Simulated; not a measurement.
# Cl3HOSi: molecular dynamics, part 2 of 2

Purpose: to follow the molecule's vibrations and see whether its bonds hold. The start is relaxed first. Runs: 250 steps of 0.5 fs at constant energy, with velocities drawn for 700 K; 250 steps of 0.25 fs at constant energy, with velocities drawn for 200 K. SMILES of the start: O[Si](Cl)(Cl)Cl.

RKS revPBE-D4/STO-3G. Earlier steps stand in the parts before.

## Step 8: Run 2

250 steps of 0.25 fs at constant energy, with velocities drawn for 200 K, starting from the last frame of an earlier run, with new velocities.

input.yaml reads:

```yaml
crystal:
  periodic: [false, false, false]
  atoms:
    - { symbol: Si, position_ang: [-0.06018, -0.061324, -0.044731] }
    - { symbol: O, position_ang: [0.039074, -0.124076, 1.752438] }
    - { symbol: H, position_ang: [-0.958309, -0.2492, 2.068532] }
    - { symbol: Cl, position_ang: [1.989299, 0.017931, -0.66188] }
    - { symbol: Cl, position_ang: [-1.028764, 1.782778, -0.701357] }
    - { symbol: Cl, position_ang: [-0.980995, -1.795295, -0.779382] }
basis:
  gaussian: { orbitals: STO-3G }
hamiltonian:
  xc: revpbe
  dispersion: d4
md:
  timestep: 0.25
  n_steps: 250
  ensemble: nve
  temperature: 200.0
  initial_velocities: maxwell_boltzmann
  seed: 739433
```

On the command line:

```console
> dft run input.yaml --threads 1 --pin off --max-ram 2048MiB --backend cpu --events-out ev --progress --plain --runs-dir out
```

What it wrote, cut to the lines that bear on the results:

```text
Warning: RAYON_NUM_THREADS=1 ignored (pool sized by the plan → 1); use --threads N
[...]
Functional definition: revPBE
[...]
532 factors; integrals over basis functions are off by at most 1.2e-5 eV
[...]
mean field -46975.00393338 eV, -1726.2995537503 hartree, gradient 4.1e-5 eV, S^2 0.000000; 0 other end points of the search recorded, 0 dependent functions left out
[...]
reference -46975.00395875 eV, -1726.2995546828 hartree; 37, 37 occupied and 5, 5 virtual orbitals, 532 factors
md step     0: t =     0.00 fs  T =   200.0 K  F+E_penalty+E_count = -46975.58331901 eV  E_kin = 0.103408 eV  conserved = -46975.47991101 eV  (22 SCF iters)
[...]
md step    18: t =     4.50 fs  T =   227.7 K  F+E_penalty+E_count = -46975.59761096 eV  E_kin = 0.117710 eV  conserved = -46975.47990066 eV  (20 SCF iters)
[...]
md step    36: t =     9.00 fs  T =   387.2 K  F+E_penalty+E_count = -46975.68010596 eV  E_kin = 0.200175 eV  conserved = -46975.47993107 eV  (20 SCF iters)
[...]
md step    54: t =    13.50 fs  T =   381.8 K  F+E_penalty+E_count = -46975.67734292 eV  E_kin = 0.197411 eV  conserved = -46975.47993188 eV  (19 SCF iters)
[...]
md step    72: t =    18.00 fs  T =   250.4 K  F+E_penalty+E_count = -46975.60931676 eV  E_kin = 0.129449 eV  conserved = -46975.47986771 eV  (20 SCF iters)
md step    73: t =    18.25 fs  T =   254.0 K  F+E_penalty+E_count = -46975.61122098 eV  E_kin = 0.131343 eV  conserved = -46975.47987759 eV  (20 SCF iters)
md step    74: t =    18.50 fs  T =   258.8 K  F+E_penalty+E_count = -46975.61367965 eV  E_kin = 0.133792 eV  conserved = -46975.47988777 eV  (19 SCF iters)
```

## Step 9: The output, continued: dynamics from the last frame of an earlier run

Output, continued, cut to the lines that bear on the results:

```text
md step    75: t =    18.75 fs  T =   264.3 K  F+E_penalty+E_count = -46975.61653061 eV  E_kin = 0.136633 eV  conserved = -46975.47989716 eV  (20 SCF iters)
[...]
md step    99: t =    24.75 fs  T =   465.6 K  F+E_penalty+E_count = -46975.72067370 eV  E_kin = 0.240722 eV  conserved = -46975.47995125 eV  (19 SCF iters)
[...]
md step   123: t =    30.75 fs  T =   273.1 K  F+E_penalty+E_count = -46975.62106206 eV  E_kin = 0.141202 eV  conserved = -46975.47985991 eV  (20 SCF iters)
[...]
md step   147: t =    36.75 fs  T =   182.5 K  F+E_penalty+E_count = -46975.57426625 eV  E_kin = 0.094371 eV  conserved = -46975.47989569 eV  (21 SCF iters)
[...]
md step   170: t =    42.50 fs  T =   304.0 K  F+E_penalty+E_count = -46975.63710148 eV  E_kin = 0.157174 eV  conserved = -46975.47992765 eV  (19 SCF iters)
md step   171: t =    42.75 fs  T =   309.9 K  F+E_penalty+E_count = -46975.64017246 eV  E_kin = 0.160248 eV  conserved = -46975.47992474 eV  (19 SCF iters)
```

## Step 10: The log goes on: dynamics from the last frame of an earlier run

The log, continued, cut to the lines that bear on the results:

```text
md step   172: t =    43.00 fs  T =   315.3 K  F+E_penalty+E_count = -46975.64291933 eV  E_kin = 0.163000 eV  conserved = -46975.47991942 eV  (18 SCF iters)
[...]
md step   191: t =    47.75 fs  T =   434.9 K  F+E_penalty+E_count = -46975.70482596 eV  E_kin = 0.224879 eV  conserved = -46975.47994657 eV  (19 SCF iters)
[...]
md step   210: t =    52.50 fs  T =   338.2 K  F+E_penalty+E_count = -46975.65477834 eV  E_kin = 0.174855 eV  conserved = -46975.47992330 eV  (19 SCF iters)
[...]
md step   229: t =    57.25 fs  T =   163.1 K  F+E_penalty+E_count = -46975.56421980 eV  E_kin = 0.084323 eV  conserved = -46975.47989639 eV  (20 SCF iters)
[...]
md step   248: t =    62.00 fs  T =   207.9 K  F+E_penalty+E_count = -46975.58736642 eV  E_kin = 0.107480 eV  conserved = -46975.47988680 eV  (20 SCF iters)
md step   249: t =    62.25 fs  T =   214.1 K  F+E_penalty+E_count = -46975.59056345 eV  E_kin = 0.110685 eV  conserved = -46975.47987842 eV  (20 SCF iters)
[...]
md step   250: t =    62.50 fs  T =   221.2 K  F+E_penalty+E_count = -46975.59422202 eV  E_kin = 0.114350 eV  conserved = -46975.47987176 eV  (23 SCF iters)
Total energy: -46975.59424768 eV, -1726.3212474009 hartree
Atom 0 at     0.000364    -0.104397     0.050097 Å, force    -0.341597     1.124721    -1.198668 eV/Å
Atom 1 at     0.036603    -0.112157     1.703310 Å, force     0.204036    -0.075335     1.585470 eV/Å
Atom 2 at    -0.663259    -0.716908     2.185488 Å, force     0.282342     0.329485    -0.988832 eV/Å
Atom 3 at     2.007184     0.087584    -0.657229 Å, force    -0.468837    -0.201123     0.300538 eV/Å
Atom 4 at    -1.014195     1.649333    -0.744202 Å, force     0.414092    -0.544694     0.454450 eV/Å
Atom 5 at    -1.068689    -1.689458    -0.797468 Å, force    -0.090037    -0.633054    -0.152958 eV/Å
Dipole moment:    -0.142236    -0.317847     0.679029 e Å
```

It took 7.4 min on 1 thread of Arm Neoverse V1, shared host; peak memory 0.092 GiB.

## Step 11: Frames and traces

One step in 10; energies are changes from step 0:

```tsv
time (fs)	T (K)	potential energy change (meV/atom)	total energy change (meV/atom)
0.0	200	0.0	0.00
2.5	184	1.4	0.01
5.0	246	-3.9	0.00
7.5	323	-10.6	0.00
10.0	420	-19.0	-0.01
12.5	402	-17.4	0.00
15.0	329	-11.2	0.00
17.5	247	-4.1	0.01
20.0	296	-8.2	0.00
22.5	398	-17.1	0.00
25.0	465	-22.8	0.00
27.5	429	-19.8	0.00
30.0	312	-9.6	0.00
32.5	222	-1.9	0.00
35.0	165	3.0	0.01
37.5	200	0.0	0.00
40.0	231	-2.6	0.01
42.5	304	-9.0	0.00
45.0	359	-13.7	0.00
47.5	433	-20.1	-0.01
50.0	421	-19.0	0.00
52.5	338	-11.9	0.00
55.0	223	-2.0	0.00
57.5	156	3.8	0.00
60.0	161	3.3	0.00
62.5	221	-1.8	0.01
```

time (fs), T (K) and a bar:
```
      0.0        200 ####
      2.8        185 ###
      5.5        262 ##########
      8.2        354 ###################
     10.8        427 ##########################
     13.5        382 ######################
     16.2        273 ###########
     19.0        270 ###########
     21.8        358 ####################
     24.5        465 ##############################
     27.2        435 ###########################
     30.0        312 ###############
     32.5        222 #######
     35.2        164 #
     38.0        209 #####
     40.8        249 #########
     43.5        325 ################
     46.2        402 ########################
     49.0        431 ###########################
     51.8        376 #####################
     54.2        247 #########
     57.0        171 ##
     59.8        155 
     62.5        221 ######
```

## Step 12: Positions and forces

Positions (Å) and forces (eV/Å):

```xyz
6
time_fs=7.8 T=332 dE=-0.0684
Si   -0.054   -0.075   -0.018    0.273    1.301    0.798
O     0.048   -0.111    1.711   -0.452   -0.171   -0.339
H    -0.877   -0.442    2.103    0.661    0.282   -0.762
Cl    1.990    0.027   -0.655   -0.719   -0.059    0.213
Cl   -1.028    1.779   -0.709    0.462   -1.199    0.316
Cl   -0.994   -1.790   -0.782   -0.226   -0.155   -0.226
6
time_fs=15.5 T=306 dE=-0.0546
Si   -0.040   -0.063    0.020    0.153    0.948   -3.019
O     0.061   -0.097    1.650   -0.723   -0.593    2.225
H    -0.804   -0.611    1.935    0.506    0.355    0.256
Cl    1.978    0.035   -0.645   -0.397   -0.016    0.069
Cl   -1.020    1.756   -0.711    0.397   -1.010    0.345
Cl   -1.009   -1.786   -0.787    0.065    0.316    0.123
6
time_fs=23.5 T=445 dE=-0.1268
Si   -0.025   -0.032    0.005   -0.568   -0.381   -1.658
O     0.066   -0.094    1.652    0.007   -0.101    1.408
H    -0.691   -0.721    1.952   -0.145   -0.014    0.194
Cl    1.961    0.043   -0.634    0.382    0.057   -0.240
Cl   -1.005    1.715   -0.708    0.031   -0.173    0.046
Cl   -1.024   -1.776   -0.791    0.294    0.613    0.250
6
time_fs=31.2 T=254 dE=-0.0278
Si   -0.020   -0.010   -0.041   -0.750   -1.989    2.285
O     0.068   -0.097    1.705    0.762    0.927   -1.283
H    -0.605   -0.783    2.038   -0.747   -0.578   -0.183
Cl    1.950    0.052   -0.627    1.047    0.086   -0.490
Cl   -0.991    1.674   -0.705   -0.601    1.058   -0.439
Cl   -1.035   -1.758   -0.791    0.288    0.495    0.109
6
time_fs=39.0 T=219 dE=-0.0098
Si   -0.029   -0.025   -0.047    0.327   -1.353    2.649
O     0.074   -0.091    1.728    0.025    0.321   -1.862
H    -0.606   -0.837    1.923   -0.409   -0.358    0.305
Cl    1.955    0.062   -0.628    0.820    0.018   -0.482
Cl   -0.985    1.648   -0.708   -0.811    1.397   -0.570
Cl   -1.041   -1.732   -0.790    0.048   -0.024   -0.041
6
time_fs=47.0 T=424 dE=-0.1158
Si   -0.032   -0.067   -0.002    0.897    0.624    0.054
O     0.068   -0.089    1.696   -0.559   -0.581   -0.033
H    -0.621   -0.847    1.892    0.139    0.224    0.512
Cl    1.974    0.073   -0.637    0.084   -0.093   -0.181
Cl   -0.993    1.644   -0.720   -0.301    0.501   -0.145
Cl   -1.046   -1.706   -0.789   -0.260   -0.674   -0.207
6
time_fs=54.8 T=230 dE=-0.0157
Si   -0.018   -0.098    0.043    0.225    1.230   -2.240
O     0.047   -0.102    1.665   -0.099   -0.362    2.675
H    -0.607   -0.780    2.109    0.332    0.463   -0.637
Cl    1.993    0.082   -0.648   -0.382   -0.172    0.168
Cl   -1.005    1.649   -0.735    0.215   -0.299    0.310
Cl   -1.055   -1.691   -0.791   -0.291   -0.859   -0.276
6
time_fs=62.5 T=221 dE=-0.0109
Si    0.000   -0.104    0.050   -0.342    1.125   -1.199
O     0.037   -0.112    1.703    0.204   -0.075    1.585
H    -0.663   -0.717    2.186    0.282    0.330   -0.989
Cl    2.007    0.088   -0.657   -0.469   -0.201    0.300
Cl   -1.014    1.649   -0.744    0.414   -0.545    0.454
Cl   -1.069   -1.690   -0.797   -0.090   -0.633   -0.153
```

On run 2: The temperature starts at 200 K and averages 265 K in the second half, where it ranges from 138 to 436 K; the start was no minimum (force components up to 2.2 eV/Å), and the potential energy that it sheds (6 meV/atom) turns into motion, which in so few atoms is no thermal temperature. The total energy strays from its start by at most 0.01 meV/atom, under 0.1 % of the mean kinetic energy, which is good for a step of 0.25 fs. The bonding pattern survives the run.

## Step 13: Summary of results

This closing draws on all 2 parts.

| quantity | value |
| --- | --- |
| relaxation of the start | 5 moves, 0.075 eV lower |
| run 1: length | 250 steps of 0.5 fs |
| run 1: temperature, first and last step | 700 and 279 K |
| run 1: temperature, second half | mean 372 K, from 174 to 542 K |
| run 1: potential energy, second half | +28 meV/atom from this run's first step |
| run 1: largest change of the total energy | 0.19 meV/atom |
| run 1: bonds formed or broken | 0 |
| run 2: length | 250 steps of 0.25 fs |
| run 2: temperature, first and last step | 200 and 221 K |
| run 2: temperature, second half | mean 265 K, from 138 to 436 K |
| run 2: potential energy, second half | -6 meV/atom from this run's first step |
| run 2: largest change of the total energy | 0.01 meV/atom |
| run 2: bonds formed or broken | 0 |

What this shows: Mean temperatures of the second halves: 372 K, 265 K. No bond formed or broke in any run. A run of 62 fs with 6 atoms shows the motion but fixes no equilibrium value. The nuclei move classically, without zero-point motion, which matters most for hydrogen. The basis is very small, so the numbers are rough.
